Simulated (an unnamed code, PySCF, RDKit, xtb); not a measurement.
# CH2BrClSi: from the formula to a structure

Task: start from the formula CH2BrClSi, draw up candidate structures, narrow them down in stages, and characterise the one that lies lowest at 298.15 K.

The funnel: GFN2-xTB relaxations, single points with a density functional, relaxations at PBE0-D3(BJ)/def2-SVP, harmonic vibrations, and a last energy at a higher level. All values are calculated.

8 further runs of the same task are left out: 1 for a known fault of the program, 7 set aside as unsound or not needed.

**1. Drawing up candidates**

All bonding patterns within simple valence rules are listed by program: one Lewis structure each, at most two rings and one unusual centre or charged pair. O–O, O–halogen and N–halogen bonds and N–N–N chains are not drawn. That gives 17 candidates.

c051 Cl[C][SiH2]Br; c057 Cl/C=[SiH]\Br; c064 Cl/[SiH]=C/Br; c066 C=[Si](Cl)Br; c075 Cl[Si]CBr (triplet); c122 Cl[SiH2][C]Br (triplet); c186 Cl[SiH2][C]Br; c414 Cl/C=[SiH]/Br; c582 [SiH][C@H](Cl)Br; c656 [CH+]=[Si@H-](Cl)Br; c768 ClC[Si]Br (triplet); c779 [SiH2]=C(Cl)Br; c797 [SiH][C@H](Cl)Br (triplet); c916 Cl[C][SiH2]Br (triplet); c968 Cl[Si]CBr; c974 Cl/[SiH]=C\Br; c985 ClC[Si]Br.

Candidates are built by distance geometry, with a force field where one applies, in up to four conformers (letters a to d). 15 starts with atoms placed at random are added, to find patterns that the rules miss.

**2. Cheap relaxation of all starts**

All 37 starts are relaxed the same way. One of them, c768a (enumerated, embedded by distance geometry and MMFF94), in full:

start.xyz reads:

```xyz
6
c768a
C      0.441619     1.171965     2.411432
Br     0.116557    -2.184461     2.498245
Cl     1.538498     2.547023     2.579896
Si     1.491969    -0.368798     2.596113
H     -0.059689     1.214068     1.481293
H     -0.238390     1.241398     3.209006
```

Command:

```bash
$ xtb start.xyz --gfn 2 --opt --uhf 2
```

The program printed, shortened:

```text
* xtb version 6.7.1
[...]
          :  # basis functions                  36          :
[...]
          :  # electrons                        24          :
[...]
          :  Hamiltonian                  GFN2-xTB          :
[...]
          :  net charge                          0          :
          :  unpaired electrons                  2          :
[...]
   *** convergence criteria satisfied after 16 iterations ***
[...]
   *** GEOMETRY OPTIMIZATION CONVERGED AFTER 6 ITERATIONS ***
[...]
   *** convergence criteria satisfied after 3 iterations ***
[...]
         ::                     SUMMARY                     ::
         :::::::::::::::::::::::::::::::::::::::::::::::::::::
         :: total energy             -13.430422069677 Eh    ::
         :: gradient norm              0.000649341492 Eh/a0 ::
         :: HOMO-LUMO gap              2.189124856090 eV    ::
         ::.................................................::
         :: SCC energy               -13.480552457573 Eh    ::
         :: -> isotropic ES            0.013117889557 Eh    ::
         :: -> anisotropic ES         -0.002161695654 Eh    ::
         :: -> anisotropic XC         -0.002374232626 Eh    ::
         :: -> dispersion             -0.004469924937 Eh    ::
         :: repulsion energy           0.050130387895 Eh    ::
         :: add. restraining           0.000000000000 Eh    ::
         :: total charge               0.000000000000 e     ::
         :::::::::::::::::::::::::::::::::::::::::::::::::::::
[...]
        13        1.0000           -0.2907734              -7.9123 (HOMO)
        14                         -0.2103245              -5.7232 (LUMO)
[...]
     #   Z          covCN         q      C6AA      α(0)
     1   6 C        3.603    -0.040    21.870     6.762
     2  35 Br       0.821    -0.258   191.957    22.338
     3  17 Cl       0.952    -0.195   105.300    15.699
     4  14 Si       1.748     0.368   185.936    28.981
     5   1 H        0.925     0.062     2.176     2.307
     6   1 H        0.925     0.062     2.173     2.305
[...]
     #   Z sym  total        # sym  WBO       # sym  WBO       # sym  WBO
 ---------------------------------------------------------------------------
     1   6 C    3.869 --     3 Cl   0.993     5 H    0.987     6 H    0.987
                             4 Si   0.758     2 Br   0.144
     2  35 Br   1.237 --     4 Si   1.067     1 C    0.144
     3  17 Cl   1.051 --     1 C    0.993
     4  14 Si   1.854 --     2 Br   1.067     1 C    0.758
     5   1 H    0.996 --     1 C    0.987
     6   1 H    0.996 --     1 C    0.987
 ---------------------------------------------------------------------------
[...]
molecular dipole:
                 x           y           z       tot (Debye)
 q only:        0.384       0.022       0.006
   full:        0.354       0.996      -0.017       2.688
molecular quadrupole (traceless):
[...]
          | TOTAL ENERGY              -13.430422069677 Eh   |
          | GRADIENT NORM               0.000649341492 Eh/α |
          | HOMO-LUMO GAP               2.189124856090 eV   |
           -------------------------------------------------
[...]
```

**3. The minima found**

37 of the 37 relaxations converged; 14 ended on a minimum already found. 23 distinct structures remain, the lowest 22 here:

```
label             start           SMILES after     spin  energy (kcal/mol)           note
c066a             drawn           C=[Si](Cl)Br  singlet                0.0               
c985a             drawn              ClC[Si]Br  singlet               17.3               
c968a             drawn              Cl[Si]CBr  singlet               19.0               
c656a  drawn and random          Cl/[SiH]=C/Br  singlet               24.8  bonds changed
c414a             drawn          Cl/C=[SiH]/Br  singlet               26.7               
c779a             drawn         [SiH2]=C(Cl)Br  singlet               54.5               
 c527  random and drawn       [SiH][C@H](Cl)Br  singlet               56.5               
c051a             drawn          Cl[C][SiH2]Br  singlet               60.7               
c797a             drawn          Cl/C=[SiH]\Br  triplet               67.6  bonds changed
c186a             drawn          Cl[SiH2][C]Br  singlet               68.5               
c768a             drawn              ClC[Si]Br  triplet               70.2               
 c688            random    [CH2][Cl][Si][Br] ‡  singlet               72.1               
 c775            random   [BrH].[Si][CH][Cl] ‡  singlet               72.3     fell apart
c075a             drawn              Cl[Si]CBr  triplet               72.4               
c916a             drawn          Cl[C][SiH2]Br  triplet               74.7               
 c550            random   [BrH].[Si][CH][Cl] ‡  singlet               75.2     fell apart
 c426            random   [ClH].[Si][CH][Br] ‡  singlet               77.7     fell apart
 c994            random   [ClH].[Si][CH][Br] ‡  singlet               78.7     fell apart
c122b             drawn          Cl[SiH2][C]Br  triplet               81.1               
c122a             drawn          Cl[SiH2][C]Br  triplet               81.1               
 c923            random  [CH]1[Cl][SiH][Br]1 ‡  singlet               84.3               
 c045            random  [CH]1[Cl][SiH][Br]1 ‡  singlet               85.3
```

‡ marks the bonded skeleton alone, with all bonds drawn single: no Lewis structure was assigned that passes a check against the bond lengths.

GFN2-xTB has no spin polarisation, so it can't rank spin states and is rough for open shells.

**4. Second filter: single points**

A choice of the minima (the low ones first, few conformers of a pattern, up to a cap) and the lowest that fell apart get a single point at r2SCAN-D4/def2-SVP on the tight-binding geometry, and one at HF/STO-3G for comparison. The lowest singlets are also tried as triplets at the same geometry (label ending in t). The first, c066a:

input.yaml reads:

```yaml
basis:
  gaussian: {orbitals: def2-SVP}
crystal:
  periodic: [false, false, false]
  atoms:
    - {symbol: C, position_ang: [-0.671448, -0.174975, -0.576595]}
    - {symbol: Br, position_ang: [1.979354, -1.002923, -2.555691]}
    - {symbol: Cl, position_ang: [-1.149019, -2.109747, -3.379843]}
    - {symbol: Si, position_ang: [-0.170722, -1.027073, -2.018576]}
    - {symbol: H, position_ang: [0.038594, 0.357152, 0.030091]}
    - {symbol: H, position_ang: [-1.695149, -0.144986, -0.251126]}
output: {orbitals: {seedname: orbitals}}
hamiltonian: {xc: {name: r2SCAN}, dispersion: d4}
scf: {lower_state_search: "off"}
```

Command:

```bash
$ dft run input.yaml --threads 2 --pin off --max-ram 4350MiB --events-out events.jsonl --progress --plain --runs-dir runs
```

The program printed, shortened:

```text
Warning: RAYON_NUM_THREADS=2 ignored (pool sized by the plan → 2); use --threads N
Functional definition: r2SCAN
  name "r2SCAN"
[...]
1010 factors; their error is unknown
[...]
mean field -91499.09659657 eV, -3362.5297796086 hartree, gradient 6.4e-6 eV, S^2 0.000000; 0 other end points of the search recorded, 0 dependent functions left out
reference -91499.09660389 eV, -3362.5297798776 hartree; 37, 37 occupied and 55, 55 virtual orbitals, 1010 factors
Total energy: -91499.13872357 eV, -3362.5313277474 hartree
Checks for a lower state left out: stability, starts, cluster_reference, orbital_swaps, neighbouring_geometries, increment
```

It took 0.82 s on 2 threads of Intel Xeon 6975P-C (Granite Rapids), shared host.

Relative energies in kcal/mol, each column from its lowest structure that stays in one piece:

```csv
label,SMILES,spin,GFN2-xTB,HF/STO-3G,r2SCAN-D4/def2-SVP
c066a,C=[Si](Cl)Br,singlet,0.0,22.7,0.0
c968a,Cl[Si]CBr,singlet,19.0,0.0,22.3
c985a,ClC[Si]Br,singlet,17.3,7.4,24.4
c656a,Cl/[SiH]=C/Br,singlet,24.8,48.7,33.5
c968at,Cl[Si]CBr,triplet,–,–,58.1
c985at,ClC[Si]Br,triplet,–,–,59.4
c066at,C=[Si](Cl)Br,triplet,–,–,62.3
c775,[BrH].[Si][CH][Cl] ‡,singlet,72.3,107.7,79.0
```

‡ marks the bonded skeleton alone, with all bonds drawn single: no Lewis structure was assigned that passes a check against the bond lengths.

**5. Refinement at PBE0-D3(BJ)/def2-SVP**

3 candidates are relaxed at PBE0-D3(BJ)/def2-SVP (chosen among the lowest in one piece). The first, c066a:

input.yaml, as its differences from that of step 4:

```diff
@@ -1,3 +1 @@
-basis:
-  gaussian: {orbitals: def2-SVP}
 crystal:
@@ -11,4 +9,6 @@
     - {symbol: H, position_ang: [-1.695149, -0.144986, -0.251126]}
-output: {orbitals: {seedname: orbitals}}
-hamiltonian: {xc: {name: r2SCAN}, dispersion: d4}
-scf: {lower_state_search: "off"}
+basis:
+  gaussian: {orbitals: def2-SVP}
+relax: {f_tol: 0.003}
+hamiltonian: {xc: {name: PBE0}, dispersion: d3bj}
+scf: {lower_state_search: off}
```

Command:

```bash
$ dft run input.yaml --threads 2 --pin off --max-ram 4350MiB --events-out events.jsonl --progress --plain --runs-dir runs
```

The program printed, shortened:

```text
Warning: RAYON_NUM_THREADS=2 ignored (pool sized by the plan → 2); use --threads N
[...]
Functional definition: PBE0
  name "PBE0"
[...]
944 factors; integrals over basis functions are off by at most 4.3e-4 eV
[...]
mean field -91484.54953664 eV, -3361.9951850165 hartree, gradient 2.3e-6 eV, S^2 0.000000; 0 other end points of the search recorded, 0 dependent functions left out
[...]
reference -91484.54955922 eV, -3361.9951858463 hartree; 37, 37 occupied and 55, 55 virtual orbitals, 944 factors
relax step   1: F+E_penalty+E_count = -91484.72038592 eV  Δ(F+E_penalty+E_count) = +0.000e0 eV  max|allowed force component| = 2.007e0 eV/Å  Δτ_max = 0.0000 Å  (15 SCF iters, accepted)
[...]
relax step   7: F+E_penalty+E_count = -91484.86400115 eV  Δ(F+E_penalty+E_count) = -2.899e-4 eV  max|allowed force component| = 4.938e-3 eV/Å  Δτ_max = 0.0110 Å  (14 SCF iters, accepted)
[...]
relax step   8: F+E_penalty+E_count = -91484.86402032 eV  Δ(F+E_penalty+E_count) = -1.917e-5 eV  max|allowed force component| = 1.914e-3 eV/Å  Δτ_max = 0.0037 Å  (12 SCF iters, accepted)
Total energy: -91484.86404312 eV, -3362.0067429166 hartree
Atom 0 at    -0.664898    -0.190267    -0.604707 Å, force     0.001854    -0.000735    -0.001914 eV/Å
Atom 1 at     2.023259    -1.017864    -2.594694 Å, force    -0.000250     0.000152     0.000265 eV/Å
Atom 2 at    -1.232341    -2.053196    -3.273322 Å, force     0.000854     0.000721     0.001051 eV/Å
Atom 3 at    -0.075211    -0.987959    -1.975179 Å, force    -0.001340    -0.000531    -0.000603 eV/Å
Atom 4 at     0.008712     0.364511     0.051630 Å, force    -0.000152     0.000205     0.000707 eV/Å
Atom 5 at    -1.727913    -0.217777    -0.355468 Å, force    -0.000967     0.000188     0.000494 eV/Å
Dipole moment:     0.035432     0.007850     0.002184 e Å
Checks for a lower state left out: stability, starts, cluster_reference, orbital_swaps, neighbouring_geometries, increment
```

It took 8.1 s on 2 threads of Intel Xeon 6975P-C (Granite Rapids), shared host.

Energy change by step (eV): 0.0000, -0.1282, -0.1422, -0.1425, -0.1433, -0.1430, -0.1436, -0.1436.

After the run. Bond lengths: C1–Si4 1.692 Å, Br2–Si4 2.188 Å, Cl3–Si4 2.039 Å, C1–H5 1.092 Å, C1–H6 1.092 Å. Angles: C1–Si4–Br2 124.8°, C1–Si4–Cl3 124.3°, Br2–Si4–Cl3 110.9°, Si4–C1–H5 120.8°, Si4–C1–H6 120.8°, H5–C1–H6 118.4°.

**6. The relaxed candidates**

| label | spin | r2SCAN-D4/def2-SVP (kcal/mol) | PBE0-D3(BJ)/def2-SVP, relaxed (kcal/mol) | time |
| --- | --- | --- | --- | --- |
| c066a | singlet | 0.0 | 0.0 | 8.1 s |
| c968a | singlet | 22.3 | 21.2 | 6.9 s |
| c985a | singlet | 24.4 | 23.4 | 6 s |

c066a: Bond lengths: C1–Si4 1.692 Å, Br2–Si4 2.188 Å, Cl3–Si4 2.039 Å, C1–H5 1.092 Å, C1–H6 1.092 Å. Angles: C1–Si4–Br2 124.8°, C1–Si4–Cl3 124.3°, Br2–Si4–Cl3 110.9°, Si4–C1–H5 120.8°, Si4–C1–H6 120.8°, H5–C1–H6 118.4°.

c968a: Bond lengths: C1–Br2 1.944 Å, C1–Si4 1.919 Å, Cl3–Si4 2.106 Å, C1–H5 1.102 Å, C1–H6 1.102 Å. Angles: Br2–C1–Si4 109.6°, C1–Si4–Cl3 95.6°, Br2–C1–H5 108.1°, Br2–C1–H6 108.1°, Si4–C1–H5 111.8°, Si4–C1–H6 111.8°, H5–C1–H6 107.3°.

c985a: Bond lengths: C1–Cl3 1.791 Å, C1–Si4 1.920 Å, Br2–Si4 2.268 Å, C1–H5 1.103 Å, C1–H6 1.103 Å. Angles: Cl3–C1–Si4 108.8°, C1–Si4–Br2 95.9°, Cl3–C1–H5 108.8°, Cl3–C1–H6 108.8°, Si4–C1–H5 111.7°, Si4–C1–H6 111.6°, H5–C1–H6 107.0°.

**7. Harmonic analysis of the finalists**

The lowest few in one piece go on as finalists. Harmonic vibrations at PBE0-D3(BJ)/def2-SVP test each finalist and give the zero-point energy and the thermal terms. The first, c066a:

input.yaml reads:

```yaml
crystal:
  periodic: [false, false, false]
  atoms:
    - {symbol: C, position_ang: [-0.664898, -0.190267, -0.604707]}
    - {symbol: Br, position_ang: [2.023259, -1.017864, -2.594694]}
    - {symbol: Cl, position_ang: [-1.232341, -2.053196, -3.273322]}
    - {symbol: Si, position_ang: [-0.075211, -0.987959, -1.975179]}
    - {symbol: H, position_ang: [0.008712, 0.364511, 0.051630]}
    - {symbol: H, position_ang: [-1.727913, -0.217777, -0.355468]}
basis:
  gaussian:
    orbitals: def2-SVP
magnetization:
  spin_polarized: false
hamiltonian:
  xc: {name: PBE0}
  dispersion: d3bj
scf:
  lower_state_search: "off"
phonons: {}
```

Command:

```bash
$ dft run input.yaml --threads 2 --pin off --max-ram 4350MiB --events-out events.jsonl --progress --plain --runs-dir runs
```

The program printed, shortened:

```text
Warning: RAYON_NUM_THREADS=2 ignored (pool sized by the plan → 2); use --threads N
Functional definition: PBE0
  name "PBE0"
[...]
947 factors; integrals over basis functions are off by at most 3.1e-4 eV
[...]
mean field -91484.69256745 eV, -3362.0004413019 hartree, gradient 6.8e-6 eV, S^2 0.000000; 0 other end points of the search recorded, 0 dependent functions left out
[...]
reference -91484.69259044 eV, -3362.0004421468 hartree; 37, 37 occupied and 55, 55 virtual orbitals, 947 factors
[...]
947 factors; integrals over basis functions are off by at most 3.1e-4 eV
mean field -91484.69238453 eV, -3362.0004345796 hartree, gradient 2.3e-6 eV, S^2 0.000000; 0 other end points of the search recorded, 0 dependent functions left out
[...]
reference -91484.69240752 eV, -3362.0004354246 hartree; 37, 37 occupied and 55, 55 virtual orbitals, 947 factors
[...]
947 factors; integrals over basis functions are off by at most 3.1e-4 eV
[...]
reference -91484.69256451 eV, -3362.0004411939 hartree; 37, 37 occupied and 55, 55 virtual orbitals, 947 factors
Total energy: -91484.86405674 eV, -3362.0067434171 hartree
Atom 0 at    -0.664898    -0.190267    -0.604707 Å, force     0.001839    -0.000749    -0.001930 eV/Å
Atom 1 at     2.023259    -1.017864    -2.594694 Å, force    -0.000272     0.000116     0.000215 eV/Å
Atom 2 at    -1.232341    -2.053196    -3.273322 Å, force     0.000854     0.000697     0.001014 eV/Å
Atom 3 at    -0.075211    -0.987959    -1.975179 Å, force    -0.001298    -0.000450    -0.000489 eV/Å
Atom 4 at     0.008712     0.364511     0.051630 Å, force    -0.000154     0.000213     0.000719 eV/Å
Atom 5 at    -1.727913    -0.217777    -0.355468 Å, force    -0.000970     0.000173     0.000471 eV/Å
Dipole moment:     0.035431     0.007849     0.002184 e Å
Vibrations: 155.76 175.29 191.93 408.78 527.40 571.60 645.02 727.28 1035.88 1331.59 3186.18 3305.93 cm⁻¹, zero-point energy 0.760188 eV
Checks for a lower state left out: stability, starts, cluster_reference, orbital_swaps, neighbouring_geometries, increment
```

Wall time 28 s (2 threads of Intel Xeon 6975P-C (Granite Rapids), shared host).

**8. Zero-point energy and free-energy terms**

At 298.15 K and 1 atm, ideal gas, rigid rotor and harmonic oscillator:

```csv
label,SMILES,spin,point group,lowest mode (cm⁻¹),zero-point (kcal/mol),G − E (kcal/mol)
c066a,C=[Si](Cl)Br,singlet,Cs,156,17.5,-2.0
c968a,Cl[Si]CBr,singlet,Cs,38,17.7,-2.5
c985a,ClC[Si]Br,singlet,Cs,51,17.9,-2.2
```

**9. Last filter: a higher level**

Single points at CCSD(T)/def2-TZVP on the refined geometries decide the order.

c066a, CCSD(T)/def2-TZVP:

input.yaml, as its differences from that of step 7:

```diff
@@ -11,10 +11,5 @@
   gaussian:
-    orbitals: def2-SVP
-magnetization:
-  spin_polarized: false
-hamiltonian:
-  xc: {name: PBE0}
-  dispersion: d3bj
-scf:
-  lower_state_search: "off"
-phonons: {}
+    orbitals: def2-TZVP
+correlation:
+  method: ccsd_t
+  frozen_orbitals: {Br: 9, C: 1, Si: 5, Cl: 5, H: 0}
```

Command:

```bash
$ dft run input.yaml --threads 2 --pin off --max-ram 4350MiB --events-out events.jsonl --progress --plain --runs-dir runs
```

The program printed, shortened:

```text
Warning: RAYON_NUM_THREADS=2 ignored (pool sized by the plan → 2); use --threads N
Functional definition: HF
  name "HF"
[...]
1058 factors; integrals over basis functions are off by at most 1.1e-3 eV
[...]
mean field -91429.08456998 eV, -3359.9568850872 hartree, gradient 1.9e-6 eV, S^2 0.000000; 0 other end points of the search recorded, 0 dependent functions left out
20 core orbitals not correlated: weight in the atoms' cores, before any rotation towards them, 1.000 or more for the frozen orbitals, at most 0.000 for the correlated occupied ones
reference -91429.08456998 eV, -3359.9568850872 hartree; 17, 17 occupied and 128, 128 virtual orbitals, 1058 factors
second order -19.88984369 eV of doubles, -0.00000000 eV of singles
cycle   1  -20.28425817 eV  change   -3.9e-1 eV  update   9.5e-2
[...]
cycle   9  -20.83652407 eV  change   -8.5e-7 eV  update   2.3e-5
perturbative correction -0.91865225 eV, -0.0337598473 hartree
Total energy: -91450.83974629 eV, -3360.7563730705 hartree
```

It took 14 s on 2 threads of Intel Xeon 6975P-C (Granite Rapids), shared host; peak memory 1.3 GiB.

**10. c968a at CCSD(T)/def2-TZVP**

input.yaml reads:

```yaml
crystal:
  periodic: [false, false, false]
  atoms:
    - {symbol: C, position_ang: [0.697726, 0.237970, 2.736390]}
    - {symbol: Br, position_ang: [0.376907, -1.679081, 2.752559]}
    - {symbol: Cl, position_ang: [0.348447, 3.011454, 1.693862]}
    - {symbol: Si, position_ang: [-0.307682, 1.046473, 1.315557]}
    - {symbol: H, position_ang: [0.410938, 0.641253, 3.721294]}
    - {symbol: H, position_ang: [1.780955, 0.402790, 2.616814]}
basis:
  gaussian:
    orbitals: def2-TZVP
correlation:
  method: ccsd_t
  frozen_orbitals: {Br: 9, C: 1, Si: 5, Cl: 5, H: 0}
total_charge: 0
```

Command:

```bash
$ dft run input.yaml --threads 2 --pin off --max-ram 4350MiB --events-out events.jsonl --progress --plain --runs-dir runs
```

The program printed, shortened:

```text
Warning: RAYON_NUM_THREADS=2 ignored (pool sized by the plan → 2); use --threads N
Functional definition: HF
  name "HF"
[...]
1058 factors; integrals over basis functions are off by at most 1.3e-3 eV
[...]
mean field -91428.20847775 eV, -3359.9246892916 hartree, gradient 3.7e-6 eV, S^2 0.000000; 0 other end points of the search recorded, 0 dependent functions left out; unrestricted orbitals would lower it
20 core orbitals not correlated: weight in the atoms' cores, before any rotation towards them, 1.000 or more for the frozen orbitals, at most 0.000 for the correlated occupied ones
reference -91428.20847775 eV, -3359.9246892916 hartree; 17, 17 occupied and 128, 128 virtual orbitals, 1058 factors
second order -19.65311021 eV of doubles, -0.00000000 eV of singles
cycle   1  -20.19510580 eV  change   -5.4e-1 eV  update   9.9e-2
[...]
cycle   9  -20.79594724 eV  change   -2.5e-5 eV  update   2.8e-5
perturbative correction -0.87446651 eV, -0.0321360514 hartree
Total energy: -91449.87889149 eV, -3360.7210623080 hartree
```

Wall time 15 s (2 threads of Intel Xeon 6975P-C (Granite Rapids), shared host); peak memory 1.3 GiB.

For c968a, c985a the log finds that unrestricted Hartree-Fock orbitals lie lower, a sign to watch the closed-shell reference there.

**11. The ranking**

Energies in kcal/mol from c066a; G adds the thermal terms to the CCSD(T)/def2-TZVP energy. The columns left of the relaxed level are at the tight-binding geometries.

```
label        SMILES     spin  GFN2-xTB  HF/STO-3G  r2SCAN-D4/def2-SVP  PBE0-D3(BJ)/def2-SVP  HF/def2-TZVP  MP2/def2-TZVP  CCSD(T)/def2-TZVP     G  share at equilibrium     T1
c066a  C=[Si](Cl)Br  singlet       0.0        0.0                 0.0                   0.0           0.0            0.0                0.0   0.0               100.0 %  0.010
c968a     Cl[Si]CBr  singlet      19.0      -22.7                22.3                  21.2          20.2           25.7               22.2  21.6               < 0.1 %  0.010
c985a     ClC[Si]Br  singlet      17.3      -15.3                24.4                  23.4          22.5           29.1               25.4  25.2               < 0.1 %  0.011
```

Lowest found: c066a, `C=[Si](Cl)Br`, a singlet of point group Cs. Bond lengths: C1–Si4 1.692 Å, Br2–Si4 2.188 Å, Cl3–Si4 2.039 Å, C1–H5 1.092 Å, C1–H6 1.092 Å. Angles: C1–Si4–Br2 124.8°, C1–Si4–Cl3 124.3°, Br2–Si4–Cl3 110.9°, Si4–C1–H5 120.8°, Si4–C1–H6 120.8°, H5–C1–H6 118.4°.

```xyz
6

C    -0.6649   -0.1903   -0.6047
Br    2.0233   -1.0179   -2.5947
Cl   -1.2323   -2.0532   -3.2733
Si   -0.0752   -0.9880   -1.9752
H     0.0087    0.3645    0.0516
H    -1.7279   -0.2178   -0.3555
```

(Continued in part 2 of 2.)
